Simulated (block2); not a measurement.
**BaS (SMILES [S][Ba]): DMRG/ANO-RCC-MB**

Aim: the vertical ionisation energy of BaS at DMRG/ANO-RCC-MB, from 2 runs. 

Program for the calculation: block2 0.5.4.

6 further runs of the same task are left out: 3 that didn't finish, 3 set aside as unsound or not needed.

## 1. Starting point

BaS: 2 atoms, total charge 0, spin state singlet. SMILES: `[S][Ba]`. The bond length is the measured one.

Bond lengths: S1–Ba2 2.507 Å.

## 2. The energy at DMRG/ANO-RCC-MB

prepare.py

```python
from pyscf import ao2mo, cc, dft, gto, mcscf, mp, scf
from pyscf.tools import fcidump

geom = """
S      0.00000000     0.00000000     0.00000000
Ba     0.00000000     0.00000000     4.73829928
"""
mol = gto.M(
    atom=geom,
    basis="ano-rcc-mb",
    unit="bohr",
    charge=0,
    verbose=3,
    max_memory=2000,
)
print("basis functions         : %d" % (mol.nao))
mf = scf.RHF(mol)
mf.conv_tol = 1e-10
mf.max_cycle = 200
mf.kernel()
if not mf.converged:
    mf = mf.newton().run(mf.mo_coeff, mf.mo_occ)
print(f"E(HF)                   : {mf.e_tot:.10f}")
ref = mf
pt = mp.MP2(ref, frozen=28).run()
mycc = cc.CCSD(ref, frozen=28)
mycc.max_cycle = 150
mycc.kernel()
print(f"MP2 total energy        : {pt.e_tot:.10f}")
if mycc.converged:
    print(f"E(CCSD)                 : {mycc.e_tot:.10f}")
    print(f"E(CCSD(T))              : {mycc.e_tot + mycc.ccsd_t():.10f}")
    print(f"T1                      : {mycc.get_t1_diagnostic():.4f}")
ks = dft.RKS(mol, xc="m062x").set(conv_tol=1e-9, verbose=3).run()
if ks.converged:
    print(f"E(M06-2X)               : {ks.e_tot:.8f}")
ks = dft.RKS(mol, xc="blyp").set(conv_tol=1e-9, verbose=3).run()
if ks.converged:
    print("E(BLYP)                 : %.8f" % (ks.e_tot))
ks = dft.RKS(mol, xc="wb97x").set(conv_tol=1e-9, verbose=3).run()
if ks.converged:
    print("E(wB97X)                : %.8f" % (ks.e_tot))
occ_no, mo = mcscf.addons.make_natural_orbitals(mp.MP2(mf, frozen=28).run())
mf.mo_coeff = mo
cas = mcscf.CASCI(mf, 12, 16)
h1, ecore = cas.get_h1eff()
fcidump.from_integrals("FCIDUMP", h1, cas.get_h2eff(), 12, 16, nuc=ecore, ms=0)
ci = mcscf.CASCI(mf, 12, (8, 8))
ci.fix_spin_(ss=0)
ci.fcisolver.conv_tol = 1e-10
ci.fcisolver.max_cycle = 200
ci.kernel()
print(f"FCI energy              : {ci.e_tot:.10f}")
```

dmrg.conf

```
sym c1
orbitals FCIDUMP
nelec 16
spin 0
irrep 1
occ 2 2 2 2 2 2 2 2 0 0 0 0
cbias 0.2
schedule
0 50 1E-09 1E-04
2 100 1E-09 1E-05
5 100 1E-10 0.0
end
maxiter 11
sweep_tol 1E-06
fiedler
mem 2g
num_thrds 1
prefix ./tmp
outputlevel 2
onepdm
```

On the command line:

```console
python prepare.py && block2main dmrg.conf
```

The program printed:

```text
$ python prepare.py
[... 6 lines left out ...]
MP2 total energy        : -7936.9419621544
[... 102 lines left out ...]
 <-- Site =    8-   9 .. Mmps =   21 Ndav =   1 E =  -7936.9509709290 Error = 0.00e+00 FLOPS = 1.14e+09 Tdav = 0.00 T = 0.00
[... 27 lines left out ...]
 --> Site =   10-  11 .. Mmps =   11 Ndav =   1 E =  -7936.9545609865 Error = 2.73e-16 FLOPS = 6.53e+08 Tdav = 0.00 T = 0.00
[... 36 lines left out ...]
 --> Site =    7-   8 .. Mmps =  100 Ndav =   2 E =  -7936.9545847840 Error = 3.26e-09 FLOPS = 3.26e+09 Tdav = 0.01 T = 0.03
[... 36 lines left out ...]
 --> Site =    4-   5 .. Mmps =  100 Ndav =  10 E =  -7936.9545959633 Error = 4.29e-06 FLOPS = 1.19e+10 Tdav = 0.13 T = 0.16
[... 53 lines left out ...]
 <-- Site =    5-   6 .. Nterms =           13 Error =  0.000000000000/ 0.000000000000 FLOPS = 5.08e+09 Tmult = 0.00 T = 0.01
 <-- Site =    4-   5 .. Nterms =           15 Error =  0.000000000000/ 0.000000000000 FLOPS = 7.00e+09 Tmult = 0.00 T = 0.01
 <-- Site =    3-   4 .. Nterms =           17 Error =  0.000000000000/ 0.000000000000 FLOPS = 3.20e+09 Tmult = 0.00 T = 0.01
 <-- Site =    2-   3 .. Nterms =           19 Error =  0.000000000000/ 0.000000000000 FLOPS = 1.52e+09 Tmult = 0.00 T = 0.01
 <-- Site =    1-   2 .. Nterms =           21 Error =  0.000000000000/ 0.000000000000 FLOPS = 1.17e+09 Tmult = 0.00 T = 0.01
 <-- Site =    0-   1 .. Nterms =           23 Error =  0.000000000000/ 0.000000000000 FLOPS = 2.66e+08 Tmult = 0.00 T = 0.00
[... 7 lines left out ...]
NPDM Sorting | Nsites =    12 | Nmaxops =  2 | DotSite = 2 | SymbolFree = T | Compressed = T | LowMem = F | Mem = 1.12 KB
 Site =     0 ..  T = 0.000
 Site =     1 ..  T = 0.000
 Site =     2 ..  T = 0.000
 Site =     3 ..  T = 0.000
 Site =     4 ..  T = 0.000
 Site =     5 ..  T = 0.000
 Site =     6 ..  T = 0.000
 Site =     7 ..  T = 0.000
 Site =     8 ..  T = 0.000
 Site =     9 ..  T = 0.000
 Site =    10 ..  T = 0.000
Ttotal =      0.000

DMRG OCC =   2.000 2.000 2.000 1.997 1.994 1.857 1.865 1.865 0.135 0.136 0.100 0.053
```

Wall time 65 s (1 thread of Intel Xeon Platinum 8488C (Sapphire Rapids), shared host); peak memory 0.23 GiB.

## 3. The doublet cation: a single-point energy at DMRG/ANO-RCC-MB

make_fcidump.py

```python
from pyscf import ao2mo, cc, dft, gto, mcscf, mp, scf
from pyscf.tools import fcidump

mol = gto.M(atom="""
S      0.000000     0.000000     0.000000
Ba     0.000000     0.000000     2.507400
""", basis="ano-rcc-mb", charge=1, spin=1, verbose=3, max_memory=2000)
print("basis functions                = %d" % (mol.nao))
mf = scf.ROHF(mol)
mf.conv_tol = 1e-10
mf.max_cycle = 200
mf.kernel()
if not mf.converged:
    mf = mf.newton().run(mf.mo_coeff, mf.mo_occ)
print("E(HF)                          = %.10f" % (mf.e_tot))
# single-reference ladder for comparison
ref = scf.UHF(mol).run(mf.make_rdm1(), conv_tol=1e-10)
pt = mp.MP2(ref, frozen=28).run()
mycc = cc.CCSD(ref, frozen=28)
mycc.max_cycle = 150
mycc.kernel()
print("MP2 total energy               = %.10f" % (pt.e_tot))
if mycc.converged:
    print(f"E(CCSD)                        = {mycc.e_tot:.10f}")
    print(f"CCSD(T) total energy           = {mycc.e_tot + mycc.ccsd_t():.10f}")
# a few density functionals on the same geometry and basis
ks = dft.UKS(mol, xc="m062x").set(conv_tol=1e-9, verbose=3).run(mf.make_rdm1())
if ks.converged:
    print(f"E(M06-2X)                      = {ks.e_tot:.8f}")
ks = dft.UKS(mol, xc="blyp").set(conv_tol=1e-9, verbose=3).run(mf.make_rdm1())
if ks.converged:
    print(f"E(BLYP)                        = {ks.e_tot:.8f}")
ks = dft.UKS(mol, xc="wb97x").set(conv_tol=1e-9, verbose=3).run(mf.make_rdm1())
if ks.converged:
    print("E(wB97X)                       = %.8f" % (ks.e_tot))
# rotate to MP2 natural orbitals
occ_no, mo = mcscf.addons.make_natural_orbitals(mp.MP2(mf.to_uhf(), frozen=28).run())
mf.mo_coeff = mo
# FCIDUMP for the DMRG program
cas = mcscf.CASCI(mf, 12, 15)
h1, ecore = cas.get_h1eff()
fcidump.from_integrals("FCIDUMP", h1, cas.get_h2eff(), 12, 15, nuc=ecore, ms=1)
# exact diagonalisation in the same space
ci = mcscf.CASCI(mf, 12, (8, 7))
ci.fix_spin_(ss=0.75)
ci.fcisolver.conv_tol = 1e-10
ci.fcisolver.max_cycle = 200
ci.kernel()
print("exact diagonalisation          = %.10f" % (ci.e_tot))
```

input.conf

```
sym c1
orbitals FCIDUMP
nelec 15
spin 1
irrep 1
occ 2 2 2 2 2 2 2 1 0 0 0 0
cbias 0.3
schedule
0 75 1E-08 1E-04
4 100 1E-08 1E-05
6 100 1E-09 0.0
end
maxiter 12
sweep_tol 1E-06
gaopt default
mem 1g
num_thrds 1
prefix ./tmp
outputlevel 1
```

On the command line:

```console
python make_fcidump.py && block2main input.conf
```

The program printed:

```text
$ python make_fcidump.py
[... 1 line left out ...]
converged SCF energy = -7936.81326551869
[... 1 line left out ...]
converged SCF energy = -7936.81360067928  <S^2> = 0.75383273  2S+1 = 2.0038291
[... 3 lines left out ...]
MP2 total energy               = -7936.8203041942
[... 2 lines left out ...]
CCSD(T) total energy           = -7936.8220374221
converged SCF energy = -7941.40048257255  <S^2> = 0.75385919  2S+1 = 2.0038555
[... 1 line left out ...]
converged SCF energy = -7941.04809295781  <S^2> = 0.75262844  2S+1 = 2.0026267
[... 1 line left out ...]
converged SCF energy = -7941.01696480065  <S^2> = 0.75202829  2S+1 = 2.0020273
[... 39 lines left out ...]
integral sym error =            0
[... 18 lines left out ...]
Sweep =    1 | Direction = backward | Bond dimension =   75 | Noise =  1.00e-04 | Dav threshold =  1.00e-08
Time elapsed =      4.068 | E =   -7936.7684446976 | DE = -8.98e-02 | DW = 2.22721e-06

Sweep =    2 | Direction =  forward | Bond dimension =   75 | Noise =  1.00e-04 | Dav threshold =  1.00e-08
Time elapsed =      4.623 | E =   -7936.8219430825 | DE = -5.35e-02 | DW = 7.51198e-06

Sweep =    3 | Direction = backward | Bond dimension =   75 | Noise =  1.00e-04 | Dav threshold =  1.00e-08
Time elapsed =      5.111 | E =   -7936.8220300737 | DE = -8.70e-05 | DW = 3.55326e-06

Sweep =    4 | Direction =  forward | Bond dimension =  100 | Noise =  1.00e-05 | Dav threshold =  1.00e-08
Time elapsed =      5.574 | E =   -7936.8220343411 | DE = -4.27e-06 | DW = 8.36199e-07

Sweep =    5 | Direction = backward | Bond dimension =  100 | Noise =  1.00e-05 | Dav threshold =  1.00e-08
Time elapsed =      6.070 | E =   -7936.8220403962 | DE = -6.06e-06 | DW = 8.64889e-07

Sweep =    6 | Direction =  forward | Bond dimension =  100 | Noise =  0.00e+00 | Dav threshold =  1.00e-09
Time elapsed =      6.480 | E =   -7936.8220404691 | DE = -7.29e-08 | DW = 1.61013e-06

Final canonical form =  LLLLLLLLLLLC 10
DMRG Energy = -7936.822040469063722
```

Run time: 65 s. Hardware: 1 thread of Intel Xeon Platinum 8488C (Sapphire Rapids), shared host; peak memory 0.23 GiB.

## 4. What came out

At DMRG/ANO-RCC-MB, 28 core orbitals frozen:

| quantity | value |
| --- | --- |
| run 1, DMRG/ANO-RCC-MB: total energy | -7936.95460 Eh |
| run 1, DMRG/ANO-RCC-MB: T1 diagnostic of the CCSD step | 0.049 |
| doublet cation: total energy | -7936.82204 Eh |
| vertical ionisation energy (to the doublet cation) | 3.607 eV |

In words: The vertical ionisation energy comes to 3.61 eV (348 kJ/mol). In a minimal basis such a difference can be off by several eV, whatever the method. The T1 diagnostic (run 1, DMRG/ANO-RCC-MB) of 0.049 is above the customary mark for such species, so a single reference may not serve. The basis (run 1, DMRG/ANO-RCC-MB) was made for a relativistic Hamiltonian, but the run is non-relativistic. The basis (doublet cation) was made for a relativistic Hamiltonian, but the run is non-relativistic.
